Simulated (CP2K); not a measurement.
# C2H5ClSSi (SMILES C=C[SiH](S)Cl) at PM6

What is the energy difference between two shapes of C2H5ClSSi at PM6? 

The results are computed with CP2K 2026.2.

4 further runs of the same task are left out: 2 that didn't finish, 2 set aside as unsound or not needed.

### Step 1. The molecule

The species is C2H5ClSSi (10 atoms), meant as a singlet with charge 0. SMILES: `C=C[SiH](S)Cl`. Geometry: relaxed at GFN2-xTB. This is one conformer, not always the lowest.

Bond lengths: C1–C2 1.325 Å, C2–Si3 1.883 Å, Si3–S4 2.159 Å, Si3–Cl5 2.025 Å, C1–H6 1.078 Å, C1–H7 1.079 Å, C2–H8 1.083 Å, Si3–H9 1.453 Å, S4–H10 1.325 Å. Some angles: C1–C2–Si3 124.8°, C2–Si3–S4 109.9°, C2–Si3–Cl5 108.4°, S4–Si3–Cl5 110.3°, C1–C2–H8 118.6°, Si3–C2–H8 116.6°, C2–C1–H6 121.6°, C2–C1–H7 122.4°, C2–Si3–H9 114.2°, S4–Si3–H9 103.5°.

### Step 2. Energy and forces at PM6

Input file qs.inp:

```
&global
  project qs
  run_type ENERGY_FORCE
  print_level MEDIUM
&end global
&force_eval
  method QS
  &dft
    charge 0
    multiplicity 1
    &qs
      method PM6
      eps_default 1.0E-10
      &se
        &coulomb
          cutoff [angstrom] 50
          rc_range [angstrom] 0
        &end coulomb
        &exchange
          cutoff [angstrom] 50
          rc_range [angstrom] 0
        &end exchange
      &end se
    &end qs
    # isolated system
    &poisson
      periodic NONE
      poisson_solver ANALYTIC
    &end poisson
    # SCF settings
    &scf
      scf_guess ATOMIC
      eps_scf 1.0E-06
      max_scf 150
      added_mos 8
      &diagonalization
        algorithm STANDARD
      &end diagonalization
      &mixing
        method DIRECT_P_MIXING
        alpha 0.4
      &end mixing
    &end scf
    &print
      &moments
        periodic F
        reference COM
        max_moment 1
      &end moments
      &mo ON
        energies T
        occupation_numbers T
        ndigits 6
        &each
          qs_scf 0
        &end each
        add_last NUMERIC
      &end mo
      &hirshfeld OFF
      &end hirshfeld
    &end print
  &end dft
  &subsys
    # box in angstrom
    &cell
      abc [angstrom] 17 16.1 15.5
      periodic NONE
    &end cell
    &coord
      C     -1.513480     0.380800    -0.686650
      C     -0.425870     0.925150    -0.161130
      Si     0.885990    -0.016380     0.807770
      S      0.665920    -2.138080     0.473860
      Cl     2.709910     0.605950     0.186220
      H     -1.717990    -0.674000    -0.594560
      H     -2.243460     0.959350    -1.230660
      H     -0.268860     1.990150    -0.280460
      H      0.769800     0.114140     2.249900
      H      1.138050    -2.147090    -0.764300
    &end coord
    &topology
      &center_coordinates
      &end center_coordinates
    &end topology
  &end subsys
  # extra output
  &print
    &forces ON
    &end forces
  &end print
&end force_eval
```

Launch:

```
$ OMP_NUM_THREADS=1 cp2k.psmp -i qs.inp > qs.out 2>&1
```

Output:

```text
CP2K| version string:                                       CP2K version 2026.2
[...]
 GLOBAL| Method name                                                        CP2K
[...]
 GLOBAL| Run type                                                   ENERGY_FORCE
[...]
                             - Atoms:                                         10
[...]
                             - Spherical basis functions:                     40
[...]
 Number of electrons:                                                         30
[...]
     1 P_Mix/Diag. 0.40E+00    0.0     0.85661187       -24.0157992095 -2.40E+01
[...]
    23 DIIS/Diag.  0.29E-06    0.0     0.00000082       -29.9984808380 -3.41E-12
  *** SCF run converged in    23 steps ***
  Core-core repulsion energy [eV]:                           1798.75861378940317
  Core Hamiltonian energy [eV]:                             -1275.05653971296306
  Two-electron integral energy [eV]:                        -2680.00450254382031
  Electronic energy [eV]:                                   -2615.05879098487276
  Total energy [eV]:                                         -816.30017719546981
  Atomic reference energy [eV]:                               814.67311373480959
  Heat of formation [kcal/mol]:                               -37.52097773287078
[...]
 SE_DIPOLE| Moment [Debye]          1.16721576      -1.19004603       0.71045991
 SE_DIPOLE| Derivative [a.u.]       0.00000000       0.00000000       0.00000000
 ENERGY| Total FORCE_EVAL ( QS ) energy [hartree]            -29.998480837967875
 FORCES| Atomic forces [hartree/bohr]
 FORCES|   Atom     x               y               z               |f|
 FORCES|      1 -1.54452313E-03 -4.53397558E-03  2.49578128E-06   4.78983220E-03
 FORCES|      2  2.08050323E-02 -7.17688861E-03  1.49218043E-02   2.65897977E-02
 FORCES|      3 -1.96447684E-02 -3.12798525E-03 -9.90458022E-03   2.22216545E-02
 FORCES|      4 -4.42603538E-03  5.95541368E-03  1.57965822E-02   1.74524712E-02
 FORCES|      5  7.04604994E-03  5.67460281E-03 -1.54758970E-03   9.17839695E-03
 FORCES|      6 -6.64165549E-03 -4.43455623E-03 -3.15371549E-03   8.58619811E-03
 FORCES|      7 -4.12176140E-03 -9.45749008E-04 -1.85869657E-03   4.61931934E-03
 FORCES|      8  4.70426511E-03  9.06593194E-03  9.83728218E-04   1.02610406E-02
 FORCES|      9 -1.06877253E-03  3.47067110E-03  1.51569691E-03   3.93512004E-03
 FORCES|     10  4.89216907E-03 -3.94746485E-03 -1.67557254E-02   1.78960926E-02
 FORCES| Sum     1.22298005E-16 -8.95117314E-16 -1.52655666E-16
 FORCES| Total atomic force                                       9.16239903E-16
[...]
```

Run time: 0.28 s. Hardware: 1 thread of Arm Neoverse V1, shared host.

### Step 3. The distorted shape, same level

Input file molecule.inp:

```
&GLOBAL
  PROJECT_NAME molecule
  RUN_TYPE ENERGY_FORCE
  PRINT_LEVEL MEDIUM
&END GLOBAL
&FORCE_EVAL
  METHOD Quickstep
  &DFT
    &QS
      METHOD PM6
      EPS_DEFAULT 1.0E-10
      &SE
        &COULOMB
          CUTOFF [angstrom] 50
          RC_RANGE [angstrom] 0
        &END COULOMB
        &EXCHANGE
          CUTOFF [angstrom] 50
          RC_RANGE [angstrom] 0
        &END EXCHANGE
      &END SE
    &END QS
    &POISSON
      PERIODIC NONE
      POISSON_SOLVER ANALYTIC
    &END POISSON
    &SCF
      SCF_GUESS ATOMIC
      EPS_SCF 1.0E-06
      MAX_SCF 150
      ADDED_MOS 8
      &DIAGONALIZATION
        ALGORITHM STANDARD
      &END DIAGONALIZATION
      &MIXING
        METHOD DIRECT_P_MIXING
        ALPHA 0.4
      &END MIXING
    &END SCF
    # extra output
    &PRINT
      &MOMENTS
        PERIODIC F
        REFERENCE COM
        MAX_MOMENT 1
      &END MOMENTS
      &MO ON
        ENERGIES T
        OCCUPATION_NUMBERS T
        NDIGITS 6
        &EACH
          QS_SCF 0
        &END EACH
        ADD_LAST NUMERIC
      &END MO
      &HIRSHFELD OFF
      &END HIRSHFELD
    &END PRINT
  &END DFT
  # structure
  &SUBSYS
    # box in angstrom
    &CELL
      ABC 17 16.1 15.5
      PERIODIC NONE
    &END CELL
    &COORD
      C     -1.513153     0.405359    -0.722210
      C     -0.425449     0.910224    -0.155423
      Si     0.916924    -0.035600     0.840183
      S      0.633148    -2.150606     0.454918
      Cl     2.680408     0.611160     0.195735
      H     -1.738075    -0.668524    -0.616501
      H     -2.272897     0.958685    -1.233992
      H     -0.266597     1.989586    -0.297538
      H      0.763252     0.091334     2.255749
      H      1.172211    -2.155728    -0.743003
    &END COORD
    &TOPOLOGY
      &CENTER_COORDINATES
      &END CENTER_COORDINATES
    &END TOPOLOGY
  &END SUBSYS
  &PRINT
    &FORCES ON
    &END FORCES
  &END PRINT
&END FORCE_EVAL
```

Launch:

```
$ OMP_NUM_THREADS=1 cp2k.psmp -i molecule.inp > molecule.out 2>&1
```

Output:

```text
CP2K| version string:                                       CP2K version 2026.2
[...]
 GLOBAL| Method name                                                        CP2K
[...]
 GLOBAL| Run type                                                   ENERGY_FORCE
[...]
                             - Atoms:                                         10
[...]
                             - Spherical basis functions:                     40
[...]
 Number of electrons:                                                         30
[...]
     1 P_Mix/Diag. 0.40E+00    0.0     0.83825376       -24.0235319378 -2.40E+01
[...]
    22 DIIS/Diag.  0.41E-06    0.0     0.00000077       -29.9937617216 -3.38E-12
  *** SCF run converged in    22 steps ***
  Core-core repulsion energy [eV]:                           1797.57988935897629
  Core Hamiltonian energy [eV]:                             -1273.99929605124885
  Two-electron integral energy [eV]:                        -2679.50471363176666
  Electronic energy [eV]:                                   -2613.75165286713218
  Total energy [eV]:                                         -816.17176350815578
  Atomic reference energy [eV]:                               814.67311373480959
  Heat of formation [kcal/mol]:                               -34.55968751967256
[...]
 SE_DIPOLE| Moment [Debye]          0.58365332      -1.26366599       0.53689837
 SE_DIPOLE| Derivative [a.u.]       0.00000000       0.00000000       0.00000000
 ENERGY| Total FORCE_EVAL ( QS ) energy [hartree]            -29.993761721586552
 FORCES| Atomic forces [hartree/bohr]
 FORCES|   Atom     x               y               z               |f|
 FORCES|      1 -1.29847803E-03 -2.18354639E-02  1.19576377E-02   2.49290719E-02
 FORCES|      2  2.43387852E-02 -1.40305719E-03  1.19420254E-02   2.71469521E-02
 FORCES|      3 -4.46076554E-02 -2.97091107E-03 -2.36049990E-02   5.05555656E-02
 FORCES|      4 -5.66685734E-03  7.88538953E-03  2.29164976E-02   2.48889233E-02
 FORCES|      5  1.85799808E-02  8.86623468E-03 -4.42465311E-03   2.10571451E-02
 FORCES|      6 -3.25265464E-03  5.21102824E-03 -5.29819886E-03   8.11205822E-03
 FORCES|      7 -1.44774066E-03  3.22620096E-03 -4.34436685E-03   5.60159343E-03
 FORCES|      8  5.65287936E-03  1.17303895E-03  4.71172423E-03   7.45194006E-03
 FORCES|      9 -4.27078070E-04  3.81625022E-03  8.74007175E-03   9.54646613E-03
 FORCES|     10  8.12881876E-03 -3.96871043E-03 -2.25957388E-02   2.43391817E-02
 FORCES| Sum     1.94289029E-16  8.32667268E-16  4.64905892E-16
 FORCES| Total atomic force                                       9.73252534E-16
[...]
```

It took 0.28 s on 1 thread of Arm Neoverse V1, shared host.

### Step 4. Results

Level: PM6.

```
                                                  quantity           value
                                 first shape: total energy    -29.99848 Eh
                                first shape: dipole moment          1.81 D
                                  first shape: HOMO energy        -9.42 eV
                                  first shape: LUMO energy        -0.71 eV
                                first shape: HOMO–LUMO gap         8.70 eV
    first shape: heat of formation at this unrelaxed shape  -37.5 kcal/mol
                     first shape: largest force on an atom      1.367 eV/Å
                             distorted shape: total energy    -29.99376 Eh
                            distorted shape: dipole moment          1.49 D
                              distorted shape: HOMO energy        -9.37 eV
                              distorted shape: LUMO energy        -0.80 eV
                            distorted shape: HOMO–LUMO gap         8.57 eV
distorted shape: heat of formation at this unrelaxed shape  -34.6 kcal/mol
                 distorted shape: largest force on an atom      2.600 eV/Å
                    energy change with the atoms displaced        0.128 eV
```

In words: With the atoms displaced the energy rises by 0.13 eV (12.4 kJ/mol). The first shape isn't relaxed at this level, so the change isn't measured from a minimum. The largest force (first shape) is 1.37 eV/Å: the shape isn't a stationary point for this species at this level.
